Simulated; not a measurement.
# CsH: a single-point run

The task is a single-point run on CsH. The structure is shown as the input types it. The cell is built on a prototype (CsCl type) and needn't be the phase found in nature.

Computed with an electronic-structure code (density functional or hybrid calculation with the settings of its input, plane waves (as first typed), unless a step's input says otherwise).

## 1. The starting structure

It takes space group Pm-3m (No. 221, cubic). The conventional cell has a = 3.813 Å, b = 3.813 Å, c = 3.813 Å, α = 90.00°, β = 90.00°, γ = 90.00°. Cs (site symmetry m-3m) has 8 H at 3.30 Å as nearest neighbours. H (site symmetry m-3m) has 8 Cs at 3.30 Å as nearest neighbours.

Coordinates:

```xyz
2
Lattice="3.8131 0.0000 0.0000 0.0000 3.8131 0.0000 0.0000 0.0000 3.8131" Properties=species:S:1:pos:R:3 pbc="T T T"
Cs    0.0000    0.0000    0.0000
H     1.9065    1.9065    1.9065
```

## 2. Input and run

input.yaml reads:

```yaml
crystal:
  lattice:
    - [3.8130899022, 0.0, 0.0]
    - [0.0, 3.8130899022, 0.0]
    - [0.0, 0.0, 3.8130899022]
  atoms:
    - { symbol: Cs, position: [0.0, 0.0, 0.0] }
    - { symbol: H, position: [0.5, 0.5, 0.5] }
kpoints:
  mp_grid: { grid: [4, 4, 4] }
hamiltonian:
  xc: pbe
scf:
  occupations: { method: fixed }
  n_extra_bands: 4
  max_iter: 3
output:
  forces: true
  stress: true
  eigenvalues: true
```

Launch:

```sh
> dft run input.yaml --threads 4 --pin off --max-ram 3686MiB --backend cpu --events-out ev --progress --plain --runs-dir out
```

Q: Will this input give a usable result? If not, why, and what should change?

No self-consistency after 3 cycles. The density residual dr2 fell from 8.5e-4 to 1.4e-5 eV (threshold 1.0e-7) and was still falling. Its last energy is not a result.

The suspect setting: scf.max_iter is 3. The limit on iterations ended the loop before it was done.

The cure: delete scf.max_iter (the default then holds).

The run behind this (2 atoms in its input, 3 SCF iterations) lasted 0.64 s of wall time on 4 threads (processor not recorded). The program was a development build.
